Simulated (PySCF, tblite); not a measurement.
# C3H8AsGe radical: geometry, infrared bands and EPR parameters

Aim: predict the infrared bands and EPR parameters of C3H8AsGe radical (`C=[C](C)[GeH][AsH2]`).

Programs: tblite 0.8.0 and PySCF 2.14.0, with density-fitted response routines of our own. Each step states its level of theory. These are calculated values for one molecule in the gas phase, unless marked as measured. Atoms count from 0, in the outputs and in this text.

## Step 1: Starting geometry

13 atoms, charge 0, multiplicity 2; geometry from: force field or distance geometry start.

Bonds of the start (Å): C0–C1 1.33, C1–C2 1.50, C1–Ge3 1.93, Ge3–As4 2.40, C0–H5 1.09, C0–H6 1.09, C2–H7 1.10, C2–H8 1.13, C2–H9 1.09, Ge3–H10 1.52, As4–H11 1.55, As4–H12 1.54.

## Step 2: Geometry optimisation with GFN2-xTB

The job: settings as JSON, then the geometry in Å.

```
{"job": {"kind": "relax", "xc": "GFN2-xTB", "basis": "xTB"}, "charge": 0, "multiplicity": 2}
C     -0.966200     0.903500     0.894600
C     -0.635600     0.169800    -0.159400
C     -1.492700    -1.037900    -0.414500
Ge     0.879100     0.578800    -1.279300
As     2.802400    -0.257400    -0.108000
H     -1.828300     0.689400     1.533700
H     -0.376400     1.784700     1.125100
H     -0.836700    -1.897600    -0.596800
H     -1.997700    -0.805300    -1.395700
H     -2.192000    -1.147300     0.420700
H      1.052700     2.078100    -1.463900
H      3.042100     0.659400     1.123800
H      2.545100    -1.717800     0.302100
```

Run with:

```
> OMP_NUM_THREADS=1 python probes_run.py task.json out
```

One launch serves the whole session: the jobs run in the order shown.

Output:

```text
step      E/eV     max force
  0    -399.59343    2.436
  1    -399.82629    2.135
  2    -400.17546    1.445
  3    -400.32429    2.024
  4    -400.43745    0.884
  5    -400.51348    0.679
  6    -400.55690    0.550
  7    -400.57860    0.513
  8    -400.59315    0.316
  9    -400.60025    0.246
 10    -400.60592    0.237
 11    -400.61271    0.267
 12    -400.61907    0.217
 13    -400.62487    0.269
 14    -400.63124    0.280
 15    -400.63849    0.311
 16    -400.64513    0.294
 17    -400.65015    0.225
 18    -400.65404    0.181
 19    -400.65746    0.217
 20    -400.66021    0.159
 21    -400.66211    0.152
 22    -400.66371    0.116
 23    -400.66564    0.147
 24    -400.66795    0.157
 25    -400.67011    0.151
 26    -400.67172    0.131
 27    -400.67295    0.094
 28    -400.67392    0.112
 29    -400.67463    0.081
 30    -400.67523    0.093
 31    -400.67596    0.097
 32    -400.67696    0.113
 33    -400.67807    0.100
 34    -400.67903    0.093
 35    -400.67984    0.083
 36    -400.68082    0.115
 37    -400.68220    0.155
 38    -400.68351    0.122
 39    -400.68432    0.061
 40    -400.68486    0.073
 41    -400.68543    0.098
 42    -400.68624    0.135
 43    -400.68726    0.130
 44    -400.68828    0.085
 45    -400.68934    0.100
 46    -400.69065    0.110
 47    -400.69225    0.158
 48    -400.69367    0.140
 49    -400.69456    0.078
 50    -400.69511    0.059
 51    -400.69564    0.066
 52    -400.69627    0.079
 53    -400.69693    0.067
 54    -400.69764    0.083
 55    -400.69851    0.106
 56    -400.69949    0.108
 57    -400.70030    0.091
 58    -400.70107    0.057
 59    -400.70159    0.055
 60    -400.70193    0.046
 61    -400.70235    0.052
 62    -400.70274    0.046
 63    -400.70316    0.052
 64    -400.70363    0.063
 65    -400.70417    0.063
 66    -400.70478    0.063
 67    -400.70559    0.074
 68    -400.70696    0.100
 69    -400.70937    0.149
 70    -400.71262    0.181
 71    -400.71027    0.455
 72    -400.71747    0.119
 73    -400.71896    0.090
 74    -400.72136    0.110
 75    -400.72246    0.130
 76    -400.72463    0.139
 77    -400.72634    0.131
 78    -400.72837    0.111
 79    -400.72957    0.177
 80    -400.73378    0.239
 81    -400.73665    0.117
 82    -400.74032    0.251
 83    -400.74212    0.196
 84    -400.74441    0.118
 85    -400.74713    0.139
 86    -400.74932    0.108
 87    -400.75240    0.128
 88    -400.75497    0.101
 89    -400.75737    0.091
 90    -400.75820    0.227
 91    -400.75833    0.116
 92    -400.76020    0.115
 93    -400.76072    0.076
 94    -400.76181    0.060
 95    -400.76235    0.053
 96    -400.76323    0.051
 97    -400.76374    0.048
 98    -400.76432    0.038
 99    -400.76462    0.031
100    -400.76495    0.044
101    -400.76531    0.058
102    -400.76572    0.053
103    -400.76602    0.032
104    -400.76614    0.021
105    -400.76619    0.019
106    -400.76626    0.021
107    -400.76638    0.029
108    -400.76661    0.040
109    -400.76706    0.057
110    -400.76786    0.090
111    -400.76905    0.127
112    -400.77072    0.147
113    -400.77123    0.273
114    -400.77434    0.115
115    -400.77607    0.084
116    -400.77587    0.338
117    -400.77910    0.058
118    -400.78013    0.052
119    -400.78094    0.157
120    -400.78176    0.081
121    -400.78295    0.066
122    -400.78533    0.091
123    -400.78644    0.225
124    -400.79073    0.116
125    -400.79364    0.089
126    -400.79216    0.335
127    -400.79662    0.071
128    -400.79732    0.046
129    -400.79775    0.102
130    -400.79815    0.061
131    -400.79853    0.046
132    -400.79894    0.046
133    -400.79921    0.051
134    -400.79970    0.060
135    -400.80042    0.070
136    -400.80167    0.087
137    -400.80305    0.091
138    -400.80427    0.098
139    -400.80548    0.089
140    -400.80727    0.105
141    -400.80967    0.123
142    -400.81189    0.155
143    -400.81384    0.136
144    -400.81555    0.218
145    -400.81687    0.180
146    -400.81938    0.166
147    -400.82272    0.204
148    -400.82483    0.117
149    -400.82714    0.240
150    -400.83032    0.060
151    -400.83206    0.076
152    -400.83317    0.123
153    -400.83423    0.048
154    -400.83487    0.080
155    -400.83561    0.076
156    -400.83615    0.041
157    -400.83640    0.104
158    -400.83664    0.051
159    -400.83689    0.022
160    -400.83697    0.025
161    -400.83704    0.026
162    -400.83714    0.015
163    -400.83719    0.010
164    -400.83724    0.012
165    -400.83727    0.014
166    -400.83730    0.014
167    -400.83734    0.015
168    -400.83738    0.014
169    -400.83743    0.017
170    -400.83748    0.017
171    -400.83751    0.015
172    -400.83754    0.015
173    -400.83759    0.016
174    -400.83764    0.017
175    -400.83768    0.015
176    -400.83772    0.015
177    -400.83778    0.019
178    -400.83788    0.026
179    -400.83803    0.037
180    -400.83824    0.042
181    -400.83853    0.037
182    -400.83890    0.038
183    -400.83930    0.036
184    -400.83961    0.043
185    -400.83983    0.035
186    -400.83982    0.064
187    -400.83997    0.031
188    -400.84009    0.015
189    -400.84014    0.011
190    -400.84018    0.013
191    -400.84020    0.008
```

Relaxation path: (not every step is listed)

```
step  energy from step 0 (eV)  largest force (eV/Å)
   0                   0.0000                2.4363
   1                  -0.2329                2.1349
   2                  -0.5820                1.4449
   3                  -0.7309                2.0242
   4                  -0.8440                0.8840
   5                  -0.9201                0.6785
   6                  -0.9635                0.5497
   7                  -0.9852                0.5125
   8                  -0.9997                0.3162
  25                  -1.0767                0.1508
  42                  -1.0928                0.1349
  59                  -1.1082                0.0551
  76                  -1.1312                0.1387
  93                  -1.1673                0.0762
 110                  -1.1744                0.0896
 127                  -1.2032                0.0711
 144                  -1.2221                0.2184
 161                  -1.2436                0.0262
 178                  -1.2444                0.0261
 186                  -1.2464                0.0642
 187                  -1.2465                0.0313
 188                  -1.2467                0.0146
 189                  -1.2467                0.0112
 190                  -1.2467                0.0130
 191                  -1.2468                0.0085
```

Close pairs (by a distance rule), those that changed most:

```
   bond  before (Å)  after (Å)  change (Å)
 C1–Ge3       1.928      2.003      +0.075
Ge3–H10       1.521      1.586      +0.065
As4–H11       1.554      1.505      -0.049
Ge3–As4       2.402      2.446      +0.044
As4–H12       1.539      1.498      -0.041
  C2–H8       1.128      1.091      -0.036
  C0–H5       1.094      1.083      -0.012
  C0–H6       1.085      1.079      -0.007
```

The next job starts from the end point, and lists it.

## Step 3: Harmonic vibrations with GFN2-xTB

The job: settings as JSON, then the geometry in Å.

```
{"job": {"kind": "ir", "xc": "GFN2-xTB", "basis": "xTB"}, "charge": 0, "multiplicity": 2}
C     -1.383820     1.469624     0.507719
C     -0.743616     0.427581    -0.001697
C     -1.261881    -0.971287     0.114128
Ge     0.993625     0.628045    -0.978053
As     2.526412    -0.861047     0.212076
H     -2.299160     1.370265     1.077029
H     -1.005604     2.472128     0.383883
H     -0.519773    -1.604132     0.610713
H     -1.437161    -1.386685    -0.879685
H     -2.192589    -1.012811     0.679243
H      1.413279     2.044370    -0.401310
H      2.221523    -2.046724    -0.663403
H      3.684375    -0.528840    -0.678372
```

Output:

```text
mode    cm-1     km/mol
  1      34.2      0.06
  2      70.9      0.18
  3     100.4      0.64
  4     137.9      0.80
  5     207.1      0.44
  6     231.1      1.70
  7     302.9     14.39
  8     345.9      5.09
  9     417.9     31.85
 10     505.6      4.37
 11     562.8      7.66
 12     597.4     22.40
 13     661.8     18.39
 14     674.8    113.53
 15     887.0     21.26
 16     946.6      4.96
 17     995.5      3.37
 18    1009.0    142.74
 19    1030.7      3.92
 20    1159.6     25.64
 21    1387.2     16.41
 22    1403.3      2.81
 23    1472.1      7.45
 24    1473.3      3.28
 25    1521.1    753.16
 26    1658.1     18.31
 27    1881.5    723.71
 28    1929.4    584.77
 29    2935.1     35.47
 30    2980.7     20.60
 31    3000.8     35.42
 32    3027.5     73.12
 33    3084.4     27.27
```

The strongest bands and the atoms that carry them (share of the mass-weighted mode):

```
cm⁻¹  km/mol               atoms
 675   113.5  H10 67 %, H11 27 %
1009   142.7  H11 49 %, H12 48 %
1521   753.2            H10 96 %
1882   723.7            H11 97 %
1929   584.8            H12 97 %
2935    35.5             H7 91 %
3001    35.4             H9 92 %
3028    73.1             H5 89 %
```

## Step 4: g tensor and hyperfine couplings: B3LYP/def2-TZVP-core+pcH-1

Same as in step 3 but for these lines:

```diff
@@ -1,2 +1,2 @@
-{"job": {"kind": "ir", "xc": "GFN2-xTB", "basis": "xTB"}, "charge": 0, "multiplicity": 2}
+{"job": {"kind": "epr", "basis": "pcH-1"}, "charge": 0, "multiplicity": 2}
 C     -1.383820     1.469624     0.507719
```

Level: UKS B3LYP, def2-TZVP-core on As Ge, pcH-1 on C H, non-relativistic, mean-field spin-orbit, GIAO.

Output:

```text
UKS, coarse grid
  cycle   1  E = -4431.96459696  |g| = 1.89e+00
  cycle   2  E = -4431.83050385  |g| = 1.12e+00
  cycle   3  E = -4431.96959396  |g| = 6.19e-01
  cycle   4  E = -4432.09032512  |g| = 1.05e-01
  cycle   5  E = -4432.09491141  |g| = 3.18e-02
  cycle   6  E = -4432.09537848  |g| = 6.84e-03
  cycle   7  E = -4432.09540353  |g| = 3.30e-03
  cycle   8  E = -4432.09540679  |g| = 2.09e-03
  cycle   9  E = -4432.09541143  |g| = 5.56e-04
UKS, final grid
  cycle   1  E = -4432.09536159  |g| = 4.96e-04
  cycle   2  E = -4432.09536136  |g| = 8.48e-04
  cycle   3  E = -4432.09536175  |g| = 1.13e-04
  cycle   4  E = -4432.09536176  |g| = 5.57e-05
  cycle   5  E = -4432.09536177  |g| = 3.35e-05
  cycle   6  E = -4432.09536177  |g| = 1.53e-05
E = -4432.09536177 Eh   <S^2> = 0.7539 (exact 0.7500)
g shifts (ppm)      1          2          3
  rmc          -163       -163       -163
  gc             -8          4         -4
  oz_so       -1530       8772      40258
  total       -1700       8613      40091
hyperfine (MHz)  atom isotope    a_iso     a_fc   dipolar eigenvalues
    0   13C      13.16      13.29     -8.48     -7.68     16.16
    1   13C      27.49      27.23    -10.90     -3.48     14.38
    2   13C       0.12       0.13     -0.77     -0.31      1.07
    3  73Ge    -206.73    -208.84    -54.45     26.37     28.08
    4  75As     -28.54     -23.92    -70.12    -63.20    133.33
    5    1H       7.25       7.27     -4.47     -1.10      5.57
    6    1H       0.76       0.77     -2.69     -1.59      4.29
    7    1H      -3.62      -3.65     -1.52     -0.79      2.32
    8    1H      -3.49      -3.51     -1.76     -1.26      3.02
    9    1H       2.73       2.73     -1.20     -0.54      1.74
   10    1H      84.00      83.82     -5.34      0.11      5.22
   11    1H      18.22      18.10     -3.70     -0.23      3.94
   12    1H       6.37       6.25     -3.75      0.15      3.59
```

Wall time 4.8 min (1 thread of Arm Neoverse V1, shared host); peak memory 1.2 GiB.

Principal g values 2.00062, 2.01093, 2.04241; g(iso) = 2.01799, against 2.00232 for a free electron.

Mean a(iso) over the nuclei that a row names, and the largest dipolar term of the row (other rows stand at the frozen geometry):

```
    nuclei  isotope  a(iso) (MHz)  a(iso) (G, at g = 2.0023)  largest dipolar term (MHz)
       Ge3     73Ge        -206.7                      -73.8                       -54.5
       H10       1H          84.0                       30.0                        -5.3
       As4     75As         -28.5                      -10.2                       133.3
        C1      13C          27.5                        9.8                        14.4
        C0      13C          13.2                        4.7                        16.2
  H11, H12       1H          12.3                        4.4                         3.9
        H5       1H           7.3                        2.6                         5.6
H7, H8, H9       1H          -1.5                       -0.5                         3.0
        H6       1H           0.8                        0.3                         4.3
        C2      13C           0.1                        0.0                         1.1
```

Mulliken spin populations:

C0 0.10; C1 0.01; C2 0.00; Ge3 0.66; As4 0.18; H5 0.00; H6 0.00; H7 0.00; H8 0.00; H9 0.00; H10 0.04; H11 0.00; H12 0.00

In first order the couplings over 0.8 MHz of 1H, 75As give 192 distinct lines over 73.4 G, if the averaged nuclei exchange fast; the same motion can average rows kept apart here too.

The fields below are evaluated on a grid from the run's orbitals.

ELF in a plane through or near 8 of the atoms.

Ten even steps from ' ' (0.00) to '@' (1.00):
```
                                                        
                                                        
                                                        
                                                        
              ....        ....    ..::::                
          ::##@@@@++    ==##**====%%@@@@++              
          ++@@@@@@%%..  ++%%%%**##@@@@@@##              
          ==@@@@@@@@--  ::####----@@@@@@--              
          ..++%%##++--..  ..==%%##==..                  
      ::==++==::::--**==..--**##**::  ..----            
      %%@@@@@@==::++%%++::##%%..**##++%%@@@@==          
    ..@@@@@@@@##==##**::..++%%**%%--::@@@@@@==          
      ##@@@@@@==::----::::::::::++--==**++--..          
      ..++**--    ..++%%@@%%..  @@@@@@##..              
                  ..%%@@@@@@--  @@@@@@%%::              
                  --@@@@@@@@==  ++@@@@##..              
                  --%%@@@@@@--    --==..                
                    ..==++--                            
                                                        
                                                        
```
The map spans 12.7 Å across and 10.0 Å up, centred on the molecule. Atoms in the plane (x, y in Å): C0 (1.8, -1.0), C1 (0.8, -0.2), C2 (0.9, 1.3), H6 (1.8, -2.0), H9 (1.9, 1.6), H10 (-0.8, -2.4), H11 (-2.8, 1.3), H12 (-3.7, -0.6).

On the surface of density 0.002 e/bohr³ the electrostatic potential runs from -0.56 V near C0 to 0.76 V near H7.

The spin density lies nearest to Ge3 56 %; As4 17 %; H10 8 %; C0, C1 about 6 % each.

## Step 5: Outcome

| quantity | value |
| --- | --- |
| strongest single infrared mode (GFN2-xTB) | 1521 cm⁻¹, 753 km/mol |
| zero-point energy (GFN2-xTB) | 55.2 kcal/mol |
| g(iso) (B3LYP) | 2.01799 |
| ⟨S²⟩ | 0.754 (exact 0.75) |
| largest a(iso) (averaged by class) | 73Ge on Ge3, -206.7 MHz |
| potential on the surface of density 0.002 e/bohr³, 1st and 99th percentile | -0.56 V and 0.76 V |

What this shows: The optimisation took 191 steps and gained 1.247 eV; among the close pairs (by a distance rule), C1–Ge3 changed most, from 1.928 to 2.003 Å. No mode is imaginary among the 33: a minimum at this level. The strongest single mode, at 1521 cm⁻¹, moves mainly H10. Unscaled tight-binding wavenumbers are off by several per cent, some by more. Its intensities can rank the bands wrongly. Most of the unpaired spin sits on Ge3 (0.66 e). The isotropic g lies 15.7 ppt above the free-electron value. The hyperfine terms hold no scalar relativity, which the heavier nuclei need. The conformer search found further structures of the same energy, which may be mirror or relabelled copies of this one.
